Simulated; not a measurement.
# SnTe: further runs on a relaxed guess

Aim: for this structure of SnTe, see whether it has a gap, which orbitals make up the states near it and how charge is shared, tighten the relaxation and compute its phonons.

Computed with an electronic-structure code (DFT PBE, scalar-relativistic, plane waves, PAW, unless a step's input says otherwise).

1 further run of the same task is left out (set aside as unsound or not needed).

## 1. The structure to begin with

The structure is hexagonal, space group P6_3mc (No. 186). Conventional cell: a = 5.425 Å, b = 5.425 Å, c = 6.511 Å, α = 90.00°, β = 90.00°, γ = 120.00°. Sn (site symmetry 3m) is surrounded by 5 Te at 3.10 to 3.42 Å. Te (site symmetry 3m) has 5 Sn at 3.10 to 3.42 Å as nearest neighbours.

Structure file:

```cif
data_structure
_symmetry_space_group_name_H-M 'P 1'
_symmetry_Int_Tables_number 1
_cell_length_a 5.4250
_cell_length_b 5.4250
_cell_length_c 6.5114
_cell_angle_alpha 90.000
_cell_angle_beta 90.000
_cell_angle_gamma 120.000
_cell_volume 165.96
loop_
_atom_site_label
_atom_site_type_symbol
_atom_site_fract_x
_atom_site_fract_y
_atom_site_fract_z
_atom_site_occupancy
Sn1 Sn 0.33333 0.66667 0.95482 1
Sn2 Sn 0.66667 0.33333 0.45482 1
Te1 Te 0.33333 0.66667 0.43018 1
Te2 Te 0.66667 0.33333 0.93018 1
```

The cell was relaxed beforehand at this level, from a database cell with other species swapped in; it needn't be the stable form of this composition. At a tolerance of 0.02 Å it has space group P6_3mc (No. 186); it has 41.49 Å³/atom, an uncorrected energy of -0.17 eV/atom over the elements.

## 2. Static run: bands, density of states and charges

The input, input.yaml:

```yaml
crystal:
  lattice:
    - [5.4250021253, 0.0, 0.0]
    - [-2.7125010627, 4.698189656, 0.0]
    - [0.0, 0.0, 6.5114328278]
  atoms:
    - { symbol: Sn, position: [0.3333333333, 0.6666666667, 0.9548237551] }
    - { symbol: Sn, position: [0.6666666667, 0.3333333333, 0.4548237551] }
    - { symbol: Te, position: [0.3333333333, 0.6666666667, 0.4301762349] }
    - { symbol: Te, position: [0.6666666667, 0.3333333333, 0.9301762349] }
basis:
  ecutwfc: 420
kpoints:
  mp_grid: { grid: [6, 6, 4] }
  band_path:
    path:
      - [[0.0, 0.0, 0.0], [0.5, 0.0, 0.0], [0.33333333, 0.33333333, 0.0], [0.0, 0.0, 0.0], [0.0, 0.0, 0.5], [0.5, 0.0, 0.5], [0.33333333, 0.33333333, 0.5], [0.0, 0.0, 0.5]]
      - [[0.5, 0.0, 0.5], [0.5, 0.0, 0.0]]
      - [[0.33333333, 0.33333333, 0.5], [0.33333333, 0.33333333, 0.0]]
    npoints: 14
hamiltonian:
  xc: pbe
scf:
  occupations: { method: gaussian, width: 0.02 }
  n_extra_bands: 10
output:
  forces: true
  stress: true
  eigenvalues: true
  populations: true
  dos: { projected: true, de: 0.02, nscf_kmesh: { grid: [9, 9, 6] } }
  bader: true
  write_density: true
  write_potential: true
  elf: true
  volumetric_format: npy
```

On the command line:

```bash
dft run input.yaml --threads 1 --pin off --max-ram 2560MiB --backend cpu --events-out ev --progress --plain --runs-dir out
```

Log:

```text
Warning: RAYON_NUM_THREADS=1 ignored (pool sized by the plan → 1); use --threads N
scf.n_extra_bands = 10 over 30 filled bands (N_el = 60.0): the run solves 40 bands
Engine: dft, x86_64-unknown-linux-gnu
Pseudopotentials: kind: paw
Pseudopotential: Sn, paw, valence charge 14, recommended cutoff 420 eV (normal), Sn.paw
Pseudopotential: Te, paw, valence charge 16, recommended cutoff 420 eV (normal), Te.paw
Functional definition: PBE
  parameter kappa = 0.804
  parameter beta = 0.06672455060314922
  exchange = pbe_x(kappa = kappa, mu = beta*pi^2/3)
  correlation = pbe_c(beta = beta)
Crystal: 4 atoms, lattice volume = 165.961 Å³
Basis set: ecut = 420 eV, 3219 PW (Γ), exchange–correlation on 80×80×90 points (8 copies of the dense FFT grid, shifted against one another)
Bands: 40, of which v1, the nominal top of the filled ones, is band 30 counted from 1 (29 counted from 0)
Symmetry: 12 space group operations
Space group: P63mc (ITA 186), of the structure as read, at distance tolerance 5.5e-5 Å
k-points: 21 of 144 (time reversal used)
Non-local potential: Sn, projectors of the file, l = 0: 2, l = 1: 2, l = 2: 2, l = 3: 2
Non-local potential: Te, projectors of the file, l = 0: 2, l = 1: 2, l = 2: 2, l = 3: 2
PAW form: soft (Blöchl's): semilocal exchange-correlation on the pseudo side does not see the compensation charge
PAW one-centre angular grid: Sn, 590 points (default); XC on 64 Gauss nodes
PAW one-centre angular grid: Te, 590 points (default); XC on 64 Gauss nodes
Initial density: superposition of atomic densities (neutral atoms: chi_scale 0, normalization atom), corrected by the library's trained network
Initial wavefunctions: pseudopotential atomic-orbital guess
Functional: x = pbe(κ = 0.804, μ = 0.2195149727645171), c = pbe(β = 0.06672455060314922)
SCF iter   1: F=—  HF=-26009.030088 eV  |F-HF|=—  |Δ(HF+E_count)|=         —  Δρ=1.35e-3  dr2=6.22e-3  ethr=1.77e-3  ⟨swp⟩=8.0  Hψ=3971  notcnv=0  defer=2
preconditioner: auto → Resta (q_TF=auto, 2.303 Å⁻¹)  ε∞=3.2  [insulator: Δε(μ)=0.659 eV  Ē_g=8.753 eV  σ=0.020 eV  W_gap=1.00  n_scr=22 (ndim 8)  ℏωp=12.9 eV  f_vac=0.166  D(μ)=0.00/eV (n_scr^D=0)  ε∞_Penn≈3.2]
SCF iter   2: F=—  HF=-26009.028210 eV  |F-HF|=—  |Δ(HF+E_count)|=   1.88e-3  Δρ=8.17e-4  dr2=1.47e-3  ethr=1.04e-5  ⟨swp⟩=2.1  Hψ=1729  notcnv=0  defer=73
SCF iter   3: F=—  HF=-26009.028735 eV  |F-HF|=—  |Δ(HF+E_count)|=   5.25e-4  Δρ=2.66e-4  dr2=2.53e-4  ethr=2.44e-6  ⟨swp⟩=2.4  Hψ=1364  notcnv=0  defer=73
SCF iter   4: F=—  HF=-26009.028849 eV  |F-HF|=—  |Δ(HF+E_count)|=   1.14e-4  Δρ=1.12e-4  dr2=5.09e-5  ethr=4.22e-7  ⟨swp⟩=2.0  Hψ=1000  notcnv=0  defer=73
SCF iter   5: F=—  HF=-26009.028898 eV  |F-HF|=—  |Δ(HF+E_count)|=   4.89e-5  Δρ=3.45e-5  dr2=4.02e-6  ethr=8.48e-8  ⟨swp⟩=2.7  Hψ=1170  notcnv=0  defer=73
SCF iter   6: F=—  HF=-26009.028904 eV  |F-HF|=—  |Δ(HF+E_count)|=   6.32e-6  Δρ=1.62e-5  dr2=5.26e-7  ethr=6.71e-9  ⟨swp⟩=2.0  Hψ=1187  notcnv=0  defer=73
SCF iter   7: F=-26009.028906 eV  HF=-26009.028906 eV  |F-HF|=1.80e-7  |Δ(HF+E_count)|=   1.92e-6  Δρ=3.13e-6  dr2=2.23e-8  ethr=1.67e-10  ⟨swp⟩=16.3  Hψ=6641  notcnv=0
SCF 1 converged in 7 iterations: F = -26009.028906 eV  dr2 = 2.23e-8
NSCF: frozen V_eff on 129 k-points
NSCF: frozen V_eff on 48 k-points
SCF converged after 7 iterations
Free energy (F): -26009.028906 eV
Harris-Foulkes:  -26009.028906 eV  (|F-HF|=1.80e-7)
Internal energy: -26009.028906 eV  (E = F + TS)
E sigma→0 (E₀):  -26009.028906 eV
Fermi energy:    6.516444 eV
--- Per-component energies (eV) ---
  E_band       = -898.679684
  E_kinetic    = 729.151039
  E_local      = -5715.467841  (includes V_loc(G=0)·N_el)
  E_nonlocal   = -686.407877
  E_hartree    = 3316.059306
  E_xc         = -1013.701331
  E_vxc        = -399.242866  (∫ρ·V_xc dr)
  E_paw        = -17590.031397  (= ΣΔE_a)
  E_vpaw       = -1458.826247  (= ΣTr[D̂ρ^β])
  E_aug_tail   = -0.000376  (compensation charges beyond the density's cutoff)
  E_ewald      = -5048.630429
  E_smearing   = -0.000000  (= −TS)
  E_closure    = -0.000000  (closes the sum)
  Σ components = -26009.028906   (vs F -26009.028906, Δ=0.00e0)
--- Forces (eV/Å), atoms counted from 1 ---
  atom   1  Sn    -0.00000000    -0.00000000    -0.00028634
  atom   2  Sn     0.00000000     0.00000000    -0.00028634
  atom   3  Te     0.00000000    -0.00000000     0.00028528
  atom   4  Te     0.00000000     0.00000000     0.00028528
  max |Σ_I F_I| component: 2.10e-6 eV/Å
--- Stress (GPa, compression-positive) ---
        0.014002      -0.000000      -0.000000
        0.000000       0.014002      -0.000000
       -0.000000      -0.000000       0.014419
  P = ⅓ Tr σ = 0.0141 GPa (0.141 kbar)
--- Band table (eV; the first three rows and the last of 21) ---
  k-point 0: bands = ["-30.5317", "-30.5316", "-30.5302", "-30.5302", "-30.5302", "-30.5302", "-30.5291", "-30.5291", "-30.5283", "-30.5283", "-15.5826", "-15.5826", "-15.5823", "-15.5823", "-15.5775", "-15.5691", "-15.5691", "-15.5668", "-15.5625", "-15.5625", "-5.7114", "-4.5014", "-0.2184", "1.2371", "1.7115", "2.9164", "2.9164", "4.2452", "4.2452", "4.2855", "6.8635", "6.8635", "8.4730", "8.4730", "9.6238", "10.2651", "10.9760", "10.9760", "11.9288", "13.0049"]
  k-point 1: bands = ["-30.5317", "-30.5316", "-30.5303", "-30.5303", "-30.5302", "-30.5302", "-30.5289", "-30.5289", "-30.5284", "-30.5284", "-15.5828", "-15.5828", "-15.5827", "-15.5827", "-15.5758", "-15.5683", "-15.5679", "-15.5679", "-15.5633", "-15.5633", "-5.5668", "-4.7178", "-0.3149", "0.6790", "2.6645", "3.0786", "3.0786", "4.0132", "4.0132", "5.1724", "6.9657", "6.9657", "7.9345", "8.0696", "8.0696", "10.4221", "10.4889", "11.6982", "11.6982", "12.2497"]
  k-point 2: bands = ["-30.5316", "-30.5316", "-30.5303", "-30.5303", "-30.5303", "-30.5303", "-30.5287", "-30.5287", "-30.5287", "-30.5287", "-15.5829", "-15.5829", "-15.5829", "-15.5829", "-15.5720", "-15.5720", "-15.5654", "-15.5654", "-15.5654", "-15.5654", "-5.1780", "-5.1780", "-0.0450", "-0.0450", "3.5104", "3.5104", "3.5104", "3.5104", "4.6398", "4.6398", "7.3937", "7.3937", "7.3937", "7.3937", "8.0568", "8.0568", "11.1442", "11.1442", "13.5070", "13.5070"]
  k-point 20: bands = ["-30.5316", "-30.5316", "-30.5303", "-30.5303", "-30.5302", "-30.5302", "-30.5287", "-30.5287", "-30.5287", "-30.5287", "-15.5834", "-15.5834", "-15.5809", "-15.5809", "-15.5712", "-15.5712", "-15.5659", "-15.5659", "-15.5653", "-15.5653", "-4.7955", "-4.7955", "-1.4242", "-1.4242", "2.5341", "2.5341", "4.7265", "4.7265", "6.1949", "6.1949", "6.8392", "6.8392", "7.4181", "7.4181", "10.0281", "10.0281", "11.0433", "11.0433", "12.4967", "12.4967"]
--- Löwdin populations: 4 sites ---
  site symbol       q [e]
     0     Sn     13.8185
     1     Sn     13.8185
     2     Te     16.1239
     3     Te     16.1239
  spilling = 0.001923 (of n_electrons = 60.000000)
--- Bader charges: 4 sites ---
  site symbol  charge [e]  shift [e]
     0     Sn      0.6420     0.0000
     1     Sn      0.6420     0.0000
     2     Te     -0.6420     0.0000
     3     Te     -0.6420     0.0000
  estimated error of the sums over rays = 3.2e-4 e
```

Wall time 52 s (1 thread of Intel Xeon 6975P-C (Granite Rapids), shared host); peak memory 0.73 GiB.

Per atom:

```csv
atom,Löwdin electrons,Bader charge (e),Bader volume (Å³)
Sn1,13.82,+0.64,32.1
Sn2,13.82,+0.64,32.1
Te3,16.12,-0.64,46.4
Te4,16.12,-0.64,46.4
```

From bands.tsv, the levels nearest the gap at the path's corners, in eV from the valence-band top:

| point | band 27 | band 28 | band 29 | band 30 | band 31 | band 32 | band 33 | band 34 |
| --- | --- | --- | --- | --- | --- | --- | --- | --- |
| Γ | -3.28 | -1.95 | -1.95 | -1.91 | 0.67 | 0.67 | 2.28 | 2.28 |
| M | -3.06 | -2.33 | -2.21 | -0.61 | 1.80 | 2.69 | 3.11 | 3.60 |
| K | -3.49 | -2.71 | -0.55 | -0.55 | 1.74 | 1.74 | 2.80 | 3.57 |
| Γ | -3.28 | -1.95 | -1.95 | -1.91 | 0.67 | 0.67 | 2.28 | 2.28 |
| A | -2.68 | -2.68 | -1.55 | -1.55 | 1.20 | 1.20 | 1.20 | 1.20 |
| L | -1.98 | -1.98 | -0.83 | -0.83 | 0.75 | 0.75 | 2.37 | 2.37 |
| H | -1.47 | -1.47 | 0.00 | 0.00 | 0.65 | 0.65 | 1.22 | 1.22 |
| A | -2.68 | -2.68 | -1.55 | -1.55 | 1.20 | 1.20 | 1.20 | 1.20 |
| L | -1.98 | -1.98 | -0.83 | -0.83 | 0.75 | 0.75 | 2.37 | 2.37 |
| M | -3.06 | -2.33 | -2.21 | -0.61 | 1.80 | 2.69 | 3.11 | 3.60 |
| H | -1.47 | -1.47 | 0.00 | 0.00 | 0.65 | 0.65 | 1.22 | 1.22 |
| K | -3.49 | -2.71 | -0.55 | -0.55 | 1.74 | 1.74 | 2.80 | 3.57 |

Highest filled and lowest empty level along the path:

```
distance (1/Å)  highest filled (eV)  lowest empty (eV)
          0.00                -1.91               0.67
          0.19                -1.57               0.64
          0.38                -0.97               0.91
          0.57                -0.64               1.62
          0.72                -0.56               1.73
          0.83                -0.32               1.43
          0.94                -0.24               1.39
          1.05                -0.55               1.74
          1.28                -0.40               1.04
          1.50                -1.07               0.66
          1.72                -1.80               0.64
          1.90                -1.81               0.68
          2.03                -1.21               0.74
          2.17                -0.72               0.91
          2.31                -1.55               1.20
          2.50                -1.41               1.11
          2.69                -1.08               1.07
          2.88                -0.86               0.80
          3.03                -0.80               0.74
          3.14                -0.59               0.70
          3.25                -0.21               0.65
          3.36                 0.00               0.65
          3.58                -0.50               0.76
          3.81                -1.12               1.00
          4.03                -1.50               1.16
          4.17                -0.74               0.68
          4.31                -0.96               1.55
          4.45                -0.78               1.84
          4.58                -0.61               1.80
          4.69                -0.11               0.88
          4.83                -0.36               1.33
          4.96                -0.50               1.62
          5.10                -0.55               1.74
```

States per cell in windows of 1 eV, from dos.tsv and pdos.tsv (zero at the valence-band top):

```
from  to  total  Sn 5s  Sn 5p  Te 5p
  -7  -6   1.58   1.08   0.03   0.30
  -6  -5   0.24   0.16   0.00   0.03
  -5  -4   0.48   0.01   0.20   0.27
  -4  -3   3.22   0.03   1.18   1.98
  -3  -2   3.91   0.11   1.07   2.66
  -2  -1   2.46   0.24   0.53   1.62
  -1   0   1.93   0.34   0.31   1.20
   0   1   1.09   0.02   0.83   0.13
   1   2   3.78   0.06   2.65   0.69
   2   3   3.49   0.05   2.07   0.99
   3   4   2.74   0.02   1.40   0.79
   4   5   2.66   0.01   0.65   0.42
   5   6   3.32   0.00   0.20   0.15
```

A further 46 or so states lie below the table's range.

Density in a lattice plane of the grid's cell (edges 5.43 and 6.51 Å, at 0.333 of the third edge), which holds Sn and Te.

Ten even steps from '0' (0.02 e/Å³) to '9' (14.75 e/Å³):
```
00000000000269941000
00000000000259841000
00000000000023310000
00000000000000000000
00000000000000000000
00000000000000000000
00000000000000000000
00000000000000000000
00000000000011100000
00000000000146520000
00000000000259841000
00000000000135420000
00000000000011100000
00000000000000000000
00000000000000000000
00000000000000000000
00000000000000000000
00000000000000000000
00000000000001000000
00000000000124420000
```
Columns run along the first of these edges and rows up along the second, over one cell in 20 and 20 even steps from the bottom left corner. Atoms in the plane (fractional): Sn at (0.67, 0.45), Te at (0.67, 0.93).

ELF in the same plane.

Ten even steps from '0' (0.00) to '9' (0.66):
```
43344346997400015898
43344336997410016898
32233235898642257897
21111113699877778985
10000001368999999852
00000000135788876421
01111100124555554321
12344321234444444432
34677543344532345443
46898754455310014544
46899864555300004554
46899864455410024554
35788753455543455543
24566532245555555532
12333211123455544211
00111100012344443210
00011000135788886421
11111112479999999963
32222224799876678996
43343335898631147997
```
Columns run along the first of these edges and rows up along the second, over one cell in 20 and 20 even steps from the bottom left corner. Atoms in the plane (fractional): Sn at (0.67, 0.45), Te at (0.67, 0.93).

Both are smooth fields of the valence electrons: close to the nuclei they are not physical.

Outside the cores ELF peaks at 0.69 beside Te, off the lines to its neighbours, 1.4 Å from Te; 0.67 on the Te–Sn line, 1.3 Å from Te.

## 3. Tight relaxation for the response runs, on the response runs' mesh and smearing

The input, input.yaml:

```yaml
crystal:
  lattice:
    - [5.4250021253, 0.0, 0.0]
    - [-2.7125010627, 4.698189656, 0.0]
    - [0.0, 0.0, 6.5114328278]
  atoms:
    - { symbol: Sn, position: [0.3333333333, 0.6666666667, 0.9548237551] }
    - { symbol: Sn, position: [0.6666666667, 0.3333333333, 0.4548237551] }
    - { symbol: Te, position: [0.3333333333, 0.6666666667, 0.4301762349] }
    - { symbol: Te, position: [0.6666666667, 0.3333333333, 0.9301762349] }
basis:
  ecutwfc: 420
kpoints:
  mp_grid: { grid: [6, 6, 4] }
hamiltonian:
  xc: pbe
scf:
  occupations: { method: fixed }
output:
  forces: true
  stress: true
  eigenvalues: true
relax:
  adjacent_minimum: "off"
  f_tol: 0.001
  max_steps: 60
  cell: { stress_tol: 0.01 }
```

On the command line:

```bash
dft run input.yaml --threads 1 --pin off --max-ram 2560MiB --backend cpu --events-out ev --progress --plain --runs-dir out
```

Log (excerpt; [...] marks lines left out):

```text
Warning: RAYON_NUM_THREADS=1 ignored (pool sized by the plan → 1); use --threads N
[...]
Pseudopotentials: kind: paw
Pseudopotential: Sn, paw, valence charge 14, recommended cutoff 420 eV (normal), Sn.paw
Pseudopotential: Te, paw, valence charge 16, recommended cutoff 420 eV (normal), Te.paw
Functional definition: PBE
[...]
Crystal: 4 atoms, lattice volume = 165.961 Å³
Basis set: ecut = 420 eV, 3219 PW (Γ), exchange–correlation on 80×80×90 points (8 copies of the dense FFT grid, shifted against one another)
Bands: 36, of which v1, the nominal top of the filled ones, is band 30 counted from 1 (29 counted from 0)
Symmetry: 12 space group operations
Space group: P63mc (ITA 186), of the structure as read, at distance tolerance 5.5e-5 Å
k-points: 21 of 144 (time reversal used)
[...]
       -0.002818      -0.000000      -0.000000
       -0.000000      -0.002818       0.000000
       -0.000000       0.000000      -0.001886
  P = ⅓ Tr σ = -0.0025 GPa (-0.025 kbar)
--- Band table (eV; the first three rows and the last of 21) ---
[...]
--- Relaxed structure (2 steps of the walk, 2 accepted, 1 SCFs on fresh bases) ---
  F+E_penalty+E_count = -26009.02890124 eV   max|allowed force component| = 4.830e-4 eV/Å   (the final SCF, on the basis selected at the relaxed cell)
  cell:  # Å, volume = 166.0531 Å³
    - [5.426033366586554, 2.887295667566768e-11, 7.249413315426582e-20]
    - [-2.7130166833182816, 4.699082737231522, -2.6877419003310826e-20]
    - [8.701207253847047e-20, 1.2985816934984915e-20, 6.512557379942958]
  atoms:
    - { symbol: Sn, position: [0.3333333333333332, 0.6666666666666665, 0.954821303189961] }
    - { symbol: Sn, position: [0.6666666666666666, 0.3333333333333333, 0.4548213031899611] }
    - { symbol: Te, position: [0.3333333333333332, 0.6666666666666665, 0.430178686810039] }
    - { symbol: Te, position: [0.6666666666666666, 0.3333333333333333, 0.930178686810039] }
```

Wall time 18 s (1 thread of Intel Xeon 6975P-C (Granite Rapids), shared host); peak memory 0.46 GiB.

Relaxation path:

```csv
step,energy from step 1 (eV/cell),largest force component (eV/Å),pressure (GPa),volume (Å³)
1,0.0000,0.0003,0.01,165.96
2,0.0000,0.0005,0.00,166.05
3,0.0000,0.0005,0.00,166.05
```

Step 1 is the start. Step 3 repeats the geometry before it on a plane-wave basis chosen anew for that cell, so its energy need not be comparable with the rows above.

|  | before | after | change |
| --- | --- | --- | --- |
| a (Å) | 5.425 | 5.426 | 0.0 % |
| b (Å) | 5.425 | 5.426 | 0.0 % |
| c (Å) | 6.511 | 6.513 | 0.0 % |
| volume (Å³/atom) | 41.49 | 41.51 | +0.1 % |
| shortest distance (Å) | 3.095 | 3.096 | 0.0 % |
| space group (0.01 Å) | P6_3mc | P6_3mc | same |

The run keeps the 12 symmetry operations of the start, so it could not have lowered the symmetry.

(Part 1 of 2 ends here.)
